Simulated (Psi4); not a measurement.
# B2O2 (diboron dioxide) at CAM-B3LYP/def2-SVPD (sweep point 2), part 2 of 2

Psi4 1.11. Earlier steps stand in the parts before.

## (3) The doublet cation, same level

The input, run.py:

```python
import psi4

psi4.set_memory('1600 MB')
psi4.set_num_threads(1)
psi4.set_output_file('run.log', False)

m = psi4.geometry("""
1 2
O     -0.733460     0.451810     1.802120
B     -0.300580     0.189000     0.727450
B      0.295060    -0.182970    -0.731290
O      0.738970    -0.457840    -1.798280
symmetry c1
""")

psi4.set_options({
    'basis': 'def2-SVPD',
    'reference': 'uks',
    'puream': True,
    'scf_type': 'pk',
    'dft_radial_points': 99,
    'dft_spherical_points': 590,
    'maxiter': 150,
})

energy_value = psi4.energy('cam-b3lyp', molecule=m)
print('E =', round(energy_value, 9))
```

Command:

```sh
$ python run.py
```

run.log:

```text
h
    h
    h

    -----------------------------------------------------------------------

    Memory:     1.5 GiB
    Threads:    1
                ecpint, einsums, f̶o̶r̶t̶e̶, gauxc, gcp, g̶d̶m̶a̶, geometric, g̶p̶u̶_̶d̶f̶c̶c̶,
                i̶n̶t̶e̶g̶r̶a̶t̶o̶r̶x̶x̶, i̶p̶i̶, libefp, m̶d̶i̶, m̶p̶2̶d̶, m̶r̶c̶c̶, ooo,
                o̶p̶e̶n̶f̶e̶r̶m̶i̶o̶n̶p̶s̶i̶4̶, pcmsolver, p̶s̶i̶4̶f̶o̶c̶k̶c̶i̶, p̶s̶i̶x̶a̶s̶,
                p̶y̶e̶i̶n̶s̶u̶m̶s̶, r̶e̶s̶p̶, s̶i̶m̶i̶n̶t̶, s̶n̶s̶m̶p̶2̶,
                v̶2̶r̶d̶m̶_̶c̶a̶s̶s̶c̶f̶

   => Loading Basis Set <=

    Name: DEF2-SVPD
    Role: ORBITAL
    Keyword: BASIS

         ---------------------------------------------------------
                                   SCF
                              UKS Reference
                        1 Threads,   1525 MiB Core
         ---------------------------------------------------------

  ==> Geometry <==

    Molecular point group: c1
    Full point group: C1

    Geometry (in Angstrom), charge = 1, multiplicity = 2:

       Center              X                  Y                   Z               Mass
    ------------   -----------------  -----------------  -----------------  -----------------
         O           -0.733966598857     0.452366639367     1.801765523189    15.994914619570
         B           -0.301086598857     0.189556639367     0.727095523189    11.009305360000
         B            0.294553401143    -0.182413360633    -0.731644476811    11.009305360000
         O            0.738463401143    -0.457283360633    -1.798634476811    15.994914619570

  Running in c1 symmetry.

  Rotational constants: A =  14995.13963  B =      0.11867  C =      0.11867 [cm^-1]
  Rotational constants: A = 449542976.69950  B =   3557.63815  C =   3557.61229 [MHz]
  Nuclear repulsion =   67.367912062511181

  Charge       = 1
  Multiplicity = 2
  Electrons    = 25
  Nalpha       = 13
  Nbeta        = 12

  ==> Algorithm <==

  SCF Algorithm Type is PK.
  DIIS enabled.
  MOM disabled.
  Fractional occupation disabled.
  Guess Type is SAD.
  Energy threshold   = 1.00e-06
  Density threshold  = 1.00e-06
  Integral threshold = 1.00e-12

  ==> Primary Basis <==

  Basis Set: DEF2-SVPD
    Blend: DEF2-SVPD
    Number of shells: 34
    Number of basis functions: 86
    Number of Cartesian functions: 94
    Spherical Harmonics?: true
    Max angular momentum: 2

  ==> DFT Potential <==

   => LibXC <=

    Version 7.1.2

   => Composite Functional: CAM-B3LYP <=

    CAM-B3LYP Hyb-GGA Exchange-Correlation Functional

    Deriv               =              1
    GGA                 =           TRUE
    Meta                =          FALSE

    Exchange Hybrid     =           TRUE
    MP2 Hybrid          =          FALSE

   => Exchange Functionals <=

    0.3500         Becke 88 [omega = 0.3300]
    0.4600   Short-range recipe for B88 functional - erf [omega = 0.3300]

   => Exact (HF) Exchange <=

    0.4600            HF,LR [omega = 0.3300]
    0.1900               HF

   => Correlation Functionals <=

    0.1900   Vosko, Wilk & Nusair (VWN5)
    0.8100   Lee, Yang & Parr

   => LibXC Density Thresholds  <==

    XC_HYB_GGA_XC_CAM_B3LYP:  1.00E-14

   => Molecular Quadrature <=

    Radial Scheme          =       TREUTLER
    Pruning Scheme         =           NONE
    Nuclear Scheme         =       TREUTLER

    Blocking Scheme        =         OCTREE
    BS radius alpha        =              1
    Pruning alpha          =              1
    Radial Points          =             99
    Spherical Points       =            590
    Total Points           =         227000
    Total Blocks           =           1737
    Max Points             =            256
    Max Functions          =             85
    Weights Tolerance      =       1.00E-15

  ==> Integral Setup <==

  Using in-core PK algorithm.
   Calculation information:
      Number of atoms:                   4
      Number of AO shells:              34
      Number of primitives:             58
      Number of atomic orbitals:        94
      Number of basis functions:        86

      Integral cutoff                 1.00e-12
      Number of threads:                 1

  Performing in-core PK
  Using 20998233 doubles for integral storage.
  We computed 168519 shell quartets total.
  Whereas there are 177310 unique shell quartets.

  Computing range-separated integrals for PK
  We computed 168519 wK shell quartets total.
  Whereas there are 177310 wK unique shell quartets.

  ==> DiskJK: Disk-Based J/K Matrices <==

    J tasked:                  Yes
    K tasked:                  Yes
    wK tasked:                 Yes
    Omega:               3.300E-01
    Memory [MiB]:              644
    Schwarz Cutoff:          1E-12

  Cached 100.0% of DFT collocation blocks in 0.489 [GiB].

  Minimum eigenvalue in the overlap matrix is 4.6709187416E-05.
  Reciprocal condition number of the overlap matrix is 6.9260254635E-06.
    Using symmetric orthogonalization.

  ==> Pre-Iterations <==

  SCF Guess: Superposition of Atomic Densities via on-the-fly atomic UHF (no occupation information).

   -------------------------
    Irrep   Nso     Nmo
   -------------------------
     A         86      86
   -------------------------
    Total      86      86
   -------------------------

  ==> Iterations <==

                        Total Energy        Delta E     RMS |[F,P]|

   @UKS iter SAD:  -198.86130465486508   -1.98861e+02   0.00000e+00
   @UKS iter   1:  -199.30803407824402   -4.46729e-01   7.65685e-03 ADIIS/DIIS
   @UKS iter   2:  -198.84938131103024    4.58653e-01   1.47286e-02 ADIIS/DIIS
   @UKS iter   3:  -199.49609588708068   -6.46715e-01   7.10415e-04 ADIIS/DIIS
   @UKS iter   4:  -199.50149167551726   -5.39579e-03   4.55755e-04 ADIIS/DIIS
   @UKS iter   5:  -199.50310221844128   -1.61054e-03   4.67645e-04 ADIIS/DIIS
   @UKS iter   6:  -199.50518501012940   -2.08279e-03   1.60619e-04 ADIIS/DIIS
   @UKS iter   7:  -199.50641799248942   -1.23298e-03   8.47856e-05 DIIS
   @UKS iter   8:  -199.50681610323562   -3.98111e-04   5.03150e-05 DIIS
   @UKS iter   9:  -199.50694111174766   -1.25009e-04   1.84587e-05 DIIS
   @UKS iter  10:  -199.50696131687695   -2.02051e-05   7.33512e-06 DIIS
   @UKS iter  11:  -199.50696304582058   -1.72894e-06   1.77484e-06 DIIS
   @UKS iter  12:  -199.50696315646195   -1.10641e-07   1.09892e-06 DIIS
   @UKS iter  13:  -199.50696319406964   -3.76077e-08   6.81114e-07 DIIS
  Energy and wave function converged.

  ==> Post-Iterations <==

   Electrons on quadrature grid:
      Nalpha   =   12.9999999649 ; deviation = -3.505e-08
      Nbeta    =   11.9999999523 ; deviation = -4.769e-08
      Ntotal   =   24.9999999173 ; deviation = -8.274e-08

   @Spin Contamination Metric:   6.117828841E-02
   @S^2 Expected:                7.500000000E-01
   @S^2 Observed:                8.111782884E-01
   @S   Expected:                5.000000000E-01
   @S   Observed:                5.000000000E-01

    Orbital Energies [Eh]
    ---------------------

    Alpha Occupied:

       1A    -19.587795     2A    -19.587513     3A     -7.209871
       4A     -7.209418     5A     -1.430221     6A     -1.429624
       7A     -0.882658     8A     -0.832581     9A     -0.821608
      10A     -0.818336    11A     -0.805224    12A     -0.784236
      13A     -0.766829

    Alpha Virtual:

      14A     -0.319674    15A     -0.310038    16A     -0.159408
      17A     -0.152469    18A     -0.100925    19A     -0.089194
      20A     -0.059437    21A     -0.057079    22A     -0.048972
      23A     -0.040468    24A     -0.040411    25A     -0.019177
      26A     -0.012176    27A     -0.009397    28A      0.016975
      29A      0.038580    30A      0.060068    31A      0.060155
      32A      0.125313    33A      0.128272    34A      0.132087
      35A      0.132903    36A      0.139707    37A      0.141690
      38A      0.229345    39A      0.263938    40A      0.266178
      41A      0.267943    42A      0.336815    43A      0.336998
      44A      0.367299    45A      0.389819    46A      0.416388
      47A      0.420930    48A      0.424186    49A      0.424792
      50A      0.451383    51A      0.458873    52A      0.502914
      53A      0.557693    54A      0.564275    55A      0.576705
      56A      0.627256    57A      0.722938    58A      0.831432
      59A      0.834640    60A      0.834689    61A      0.886967
      62A      0.901224    63A      1.035472    64A      1.035608
      65A      1.058885    66A      1.082169    67A      1.176847
      68A      1.188940    69A      1.193818    70A      1.286884
      71A      1.358354    72A      1.499924    73A      1.511636
      74A      1.577451    75A      1.858756    76A      2.424010
      77A      2.542861    78A      2.542969    79A      2.579625
      80A      2.579927    81A      2.753223    82A      2.781539
      83A      3.051204    84A      3.076923    85A      3.478182
      86A      3.587955

    Beta Occupied:

       1A    -19.572902     2A    -19.572645     3A     -7.210930
       4A     -7.210433     5A     -1.389345     6A     -1.387658
       7A     -0.886607     8A     -0.814484     9A     -0.806057
      10A     -0.770286    11A     -0.749505    12A     -0.692937

    Beta Virtual:

      13A     -0.557187    14A     -0.307814    15A     -0.293819
      16A     -0.157407    17A     -0.151377    18A     -0.087261
      19A     -0.076526    20A     -0.058550    21A     -0.056785
      22A     -0.048998    23A     -0.039962    24A     -0.039934
      25A     -0.018450    26A     -0.008961    27A     -0.008918
      28A      0.018140    29A      0.038990    30A      0.061875
      31A      0.061938    32A      0.130177    33A      0.133606
      34A      0.134066    35A      0.134837    36A      0.140303
      37A      0.141686    38A      0.230371    39A      0.265926
      40A      0.267846    41A      0.269511    42A      0.343446
      43A      0.343676    44A      0.368804    45A      0.392948
      46A      0.420933    47A      0.421564    48A      0.431084
      49A      0.431276    50A      0.457038    51A      0.459290
      52A      0.505545    53A      0.563728    54A      0.564796
      55A      0.580784    56A      0.627950    57A      0.725941
      58A      0.830143    59A      0.830236    60A      0.838700
      61A      0.905221    62A      0.910278    63A      1.032664
      64A      1.032747    65A      1.091365    66A      1.100189
      67A      1.198509    68A      1.201810    69A      1.203252
      70A      1.294544    71A      1.368386    72A      1.510692
      73A      1.512470    74A      1.592133    75A      1.866573
      76A      2.432419    77A      2.589117    78A      2.591085
      79A      2.625471    80A      2.627487    81A      2.790451
      82A      2.794422    83A      3.084529    84A      3.087193
      85A      3.495397    86A      3.603752

    Final Occupation by Irrep:
              A
    DOCC [    12 ]
    SOCC [     1 ]
    NA   [    13 ]
    NB   [    12 ]

  @UKS Final Energy:  -199.50696319406964

   => Energetics <=

    Nuclear Repulsion Energy =             67.3679120625111807
    One-Electron Energy =                -397.9453348942798243
    Two-Electron Energy =                 149.3769061541487702
    DFT Exchange-Correlation Energy =     -18.3064465164497356
    Empirical Dispersion Energy =           0.0000000000000000
    VV10 Nonlocal Energy =                  0.0000000000000000
    Total Energy =                       -199.5069631940696411

  UHF NO Occupations:
  HONO-2 :   11  A 1.9993252
  HONO-1 :   12  A 1.9703471
  HONO-0 :   13  A 1.0000000
  LUNO+0 :   14  A 0.0296529
  LUNO+1 :   15  A 0.0006748
  LUNO+2 :   16  A 0.0002570
  LUNO+3 :   17  A 0.0001796

Computation Completed

Properties will be evaluated at   0.000000,   0.000000,   0.000000 [a0]

Properties computed using the SCF density matrix

 Multipole Moments:

 ------------------------------------------------------------------------------------
     Multipole            Electronic (a.u.)      Nuclear  (a.u.)        Total (a.u.)
 ------------------------------------------------------------------------------------

 L = 1.  Multiply by 2.5417464519 to convert [e a0] to [Debye]
 Dipole X            :         -0.0168682            0.0062520           -0.0106162
 Dipole Y            :          0.0187084           -0.0068359            0.0118726
 Dipole Z            :         -0.0099239            0.0043532           -0.0055707
 Magnitude           :                                                    0.0168729

 ------------------------------------------------------------------------------------

	total time  =         15 seconds =       0.25 minutes
```

The script printed:

```text
E = -199.506963194
```

Wall time 16 s (1 thread of Intel Xeon Platinum 8488C (Sapphire Rapids), shared host); peak memory 0.86 GiB.

## (4) Results

This closing draws on all 2 parts.

At CAM-B3LYP/def2-SVPD (sweep point 2):

```
                                          quantity          value
                        singlet B2O2: total energy  -200.01635 Eh
                       singlet B2O2: dipole moment         0.04 D
                         singlet B2O2: HOMO energy      -12.60 eV
                         singlet B2O2: LUMO energy       -1.35 eV
                       singlet B2O2: HOMO–LUMO gap       11.25 eV
                      doublet cation: total energy  -199.50696 Eh
doublet cation: HOMO energy (highest over α and β)      -18.86 eV
 doublet cation: LUMO energy (lowest over α and β)      -15.16 eV
                              doublet cation: ⟨S²⟩          0.811
vertical ionisation energy (to the doublet cation)      13.861 eV
```

Removing an electron at fixed nuclei costs 13.86 eV (1337 kJ/mol). The negative HOMO energy of the first species, 12.60 eV, lies 1.26 eV below that difference.
